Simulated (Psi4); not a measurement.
# HSE06/6-31G(d) (spherical functions) run of GaH2O2F (SMILES [OH][Ga]([OH])[F])

Aim: the vertical ionisation energy of GaH2O2F at HSE06/6-31G* (spherical functions), from 2 runs. 

The results are computed with Psi4 1.11.

1 further run of the same task is left out (it didn't finish). Runs told in other sessions of the task aren't counted.

## Step 1: The structure to begin with

GaH2O2F has 6 atoms, charge 0, and is taken as a singlet. SMILES: `[OH][Ga]([OH])[F]`. The coordinates come from a PBE0-D4/def2-TZVP relaxation. This is one conformer, not always the lowest.

Bond lengths: O1–Ga2 1.769 Å, Ga2–O3 1.762 Å, Ga2–F4 1.743 Å, O1–H5 0.960 Å, O3–H6 0.960 Å. Angles: O1–Ga2–O3 123.2°, O1–Ga2–F4 118.9°, O3–Ga2–F4 117.8°, Ga2–O1–H5 113.2°, Ga2–O3–H6 112.9°.

## Step 2: A single-point energy at HSE06/6-31G(d) (spherical functions)

File calc.inp:

```
memory 2200 MB

molecule system {
  0 1
  O
  Ga 1 1.76892
  O 2 1.762072 1 123.2351
  F 2 1.742668 3 117.83571 1 -179.98927
  H 1 0.960447 2 113.20602 4 0.05324
  H 3 0.960499 2 112.92419 4 -179.9743
  symmetry c1
  no_reorient
  no_com
}

set {
  basis 6-31G*
  puream true
  e_convergence 1e-09
  d_convergence 1e-08
  scf_type pk
  dft_radial_points 99
  dft_spherical_points 590
}

e_tot, wfn = energy('hse06', return_wfn=True)
oeprop(wfn, 'DIPOLE', 'MULLIKEN_CHARGES', 'MAYER_INDICES')
```

Launch:

```
$ psi4 -i calc.inp -o calc.out -n 1
```

calc.out:

```text
[...]
  Running in c1 symmetry.
[...]
  Nuclear repulsion =  297.914345323238706
[...]
  Multiplicity = 1
[...]
  Nalpha       = 29
  Nbeta        = 29
[...]
    Number of basis functions: 78
[...]
   @RKS iter   1: -2173.87265152437976   -1.87779e+00   3.77961e-02 ADIIS/DIIS
[...]
   @RKS iter  13: -2175.65442079378545    0.00000e+00   1.83076e-09 DIIS
[...]
    Orbital Energies [Eh]
    ---------------------
    Doubly Occupied:
       1A   -372.926950     2A    -46.093647     3A    -40.805648
       4A    -40.800466     5A    -40.799963     6A    -24.727010
       7A    -19.219345     8A    -19.219220     9A     -5.608259
      10A     -3.878383    11A     -3.869110    12A     -3.867971
      13A     -1.147120    14A     -1.018657    15A     -1.011447
      16A     -0.880561    17A     -0.879764    18A     -0.876735
      19A     -0.867472    20A     -0.865604    21A     -0.526061
      22A     -0.492128    23A     -0.436901    24A     -0.388240
      25A     -0.384559    26A     -0.364584    27A     -0.341537
      28A     -0.336582    29A     -0.317441
[...]
  @RKS Final Energy: -2175.65442079378545
   => Energetics <=
    Nuclear Repulsion Energy =            297.9143453232387060
    One-Electron Energy =               -3625.4390152342884903
    Two-Electron Energy =                1230.6519379330873107
    DFT Exchange-Correlation Energy =     -78.7816888158229887
    Empirical Dispersion Energy =           0.0000000000000000
    VV10 Nonlocal Energy =                  0.0000000000000000
    Total Energy =                      -2175.6544207937859028
[...]
 Multipole Moments:
 ------------------------------------------------------------------------------------
     Multipole            Electronic (a.u.)      Nuclear  (a.u.)        Total (a.u.)
 ------------------------------------------------------------------------------------
 L = 1.  Multiply by 2.5417464519 to convert [e a0] to [Debye]
 Dipole X            :         -0.0006466            0.0011783            0.0005317
 Dipole Y            :          2.3217139           -2.5640136           -0.2422997
 Dipole Z            :          1.6050800           -2.3421604           -0.7370804
 Magnitude           :                                                    0.7758846
[...]
  Mulliken Charges: (a.u.)
   Center  Symbol    Alpha    Beta     Spin     Total
       1     O     4.36299  4.36299  0.00000 -0.72598
       2    GA    15.00542 15.00542  0.00000  0.98916
       3     O     4.35919  4.35919  0.00000 -0.71838
       4     F     4.72136  4.72136  0.00000 -0.44272
       5     H     0.27561  0.27561  0.00000  0.44879
       6     H     0.27543  0.27543  0.00000  0.44913
   Total alpha = 29.00000, Total beta = 29.00000, Total charge = -0.00000
  Mayer Bond Indices:
[...]
```

Run time: 33 s. Hardware: 1 thread of Intel Xeon Platinum 8375C at 2.90GHz (Ice Lake), shared host; peak memory 0.91 GiB.

## Step 3: The doublet cation at the same level

File job.json:

```json
{
  "schema_name": "qcschema_input",
  "schema_version": 1,
  "molecule": {
    "schema_name": "qcschema_molecule",
    "schema_version": 2,
    "symbols": ["O", "Ga", "O", "F", "H", "H"],
    "geometry": [-0.5616266, 2.55301999, -1.08621458, -0.12887932, -0.64704223, -0.22223179, 1.50119843, -1.59171631, 2.52335129, -1.3655161, -3.00239687, -2.16335847, -1.49061597, 2.75711042, -2.63201055, 2.12443011, -0.1897285, 3.49315874],
    "molecular_charge": 1,
    "molecular_multiplicity": 2,
    "fix_symmetry": "c1"
  },
  "driver": "energy",
  "model": {
    "method": "hse06",
    "basis": "6-31G*"
  },
  "keywords": {
    "reference": "uks",
    "puream": true,
    "e_convergence": 1e-09,
    "d_convergence": 1e-08,
    "scf_type": "pk",
    "dft_radial_points": 99,
    "dft_spherical_points": 590,
    "maxiter": 100,
    "scf_properties": ["DIPOLE", "WIBERG_LOWDIN_INDICES", "MULLIKEN_CHARGES"]
  }
}
```

Launch:

```
$ psi4 --qcschema job.json -n 1 --memory 2200MB
```

stdout (excerpt; [...] marks lines left out):

```text
[...]
  Running in c1 symmetry.
[...]
  Nuclear repulsion =  297.914371546032044
[...]
  Multiplicity = 2
[...]
  Nalpha       = 29
  Nbeta        = 28
[...]
    Number of basis functions: 78
[...]
   @UKS iter   1: -2173.50095763846457   -1.50610e+00   3.75249e-02 DIIS/ADIIS
[...]
   @UKS iter  20: -2175.22933417470676   -6.82121e-12   3.91028e-09 DIIS
[...]
   @S^2 Observed:                7.684437043E-01
[...]
  @UKS Final Energy: -2175.22933417470676
   => Energetics <=
    Nuclear Repulsion Energy =            297.9143715460320436
    One-Electron Energy =               -3609.2812453988622110
    Two-Electron Energy =                1214.5970464212391562
    DFT Exchange-Correlation Energy =     -78.4595067431155968
    Empirical Dispersion Energy =           0.0000000000000000
    VV10 Nonlocal Energy =                  0.0000000000000000
    Total Energy =                      -2175.2293341747067643
  UHF NO Occupations:
  HONO-2 :   27  A 1.9996750
  HONO-1 :   28  A 1.9916398
[...]
 Multipole Moments:
 ------------------------------------------------------------------------------------
     Multipole            Electronic (a.u.)      Nuclear  (a.u.)        Total (a.u.)
 ------------------------------------------------------------------------------------
 L = 1.  Multiply by 2.5417464519 to convert [e a0] to [Debye]
 Dipole X            :         -0.5560434            0.9789232            0.4228798
 Dipole Y            :         -1.3305405            2.9808927            1.6503522
 Dipole Z            :         -0.8621231            1.4885783            0.6264553
 Magnitude           :                                                    1.8151958
[...]
  Mulliken Charges: (a.u.)
   Center  Symbol    Alpha    Beta     Spin     Total
       1     O     4.50940  3.94383  0.56557 -0.45323
       2    GA    14.86295 14.95560 -0.09265  1.18144
       3     O     4.49887  3.93444  0.56443 -0.43332
       4     F     4.67621  4.68410 -0.00789 -0.36031
       5     H     0.22426  0.23901 -0.01475  0.53673
       6     H     0.22831  0.24302 -0.01471  0.52868
   Total alpha = 29.00000, Total beta = 28.00000, Total charge =  1.00000
  Wiberg Bond Indices using Orthogonal Lowdin Orbitals:
[...]
```

The result, in JSON:

```text
{
 "driver": "energy",
 "model": {
  "method": "hse06",
  "basis": "6-31G*"
 },
 "success": true,
 "return_result": -2175.2293341747068,
 "properties": {
  "calcinfo_nbasis": 78,
  "calcinfo_nmo": 78,
  "calcinfo_nalpha": 29,
  "calcinfo_nbeta": 28,
  "calcinfo_natom": 6,
  "nuclear_repulsion_energy": 297.91437154603204,
  "return_energy": -2175.2293341747068,
  "scf_one_electron_energy": -3609.281245398862,
  "scf_two_electron_energy": 1214.5970464212392,
  "scf_xc_energy": -78.4595067431156,
  "scf_dipole_moment": [0.4228797513340009, 1.6503521609730027, 0.626455253775192],
  "scf_total_energy": -2175.2293341747068,
  "scf_iterations": 20
 }
}
```

It took 64 s on 1 thread of Intel Xeon Platinum 8375C at 2.90GHz (Ice Lake), shared host; peak memory 0.91 GiB.

## Step 4: Results

At HSE06/6-31G* (spherical functions):

```
                                          quantity           value
                     singlet GaH2O2F: total energy  -2175.65442 Eh
                    singlet GaH2O2F: dipole moment          1.97 D
                      singlet GaH2O2F: HOMO energy        -8.64 eV
                      singlet GaH2O2F: LUMO energy        -1.69 eV
                    singlet GaH2O2F: HOMO–LUMO gap         6.95 eV
                      doublet cation: total energy  -2175.22933 Eh
doublet cation: HOMO energy (highest over α and β)       -15.39 eV
 doublet cation: LUMO energy (lowest over α and β)       -14.50 eV
                              doublet cation: ⟨S²⟩           0.768
vertical ionisation energy (to the doublet cation)       11.567 eV
```

Removing an electron at fixed nuclei costs 11.57 eV (267 kcal/mol). The negative HOMO energy of the first species, 8.64 eV, lies 2.93 eV below that difference. Mulliken charges (singlet GaH2O2F) run from -0.73 on O1 to +0.99 on Ga2.
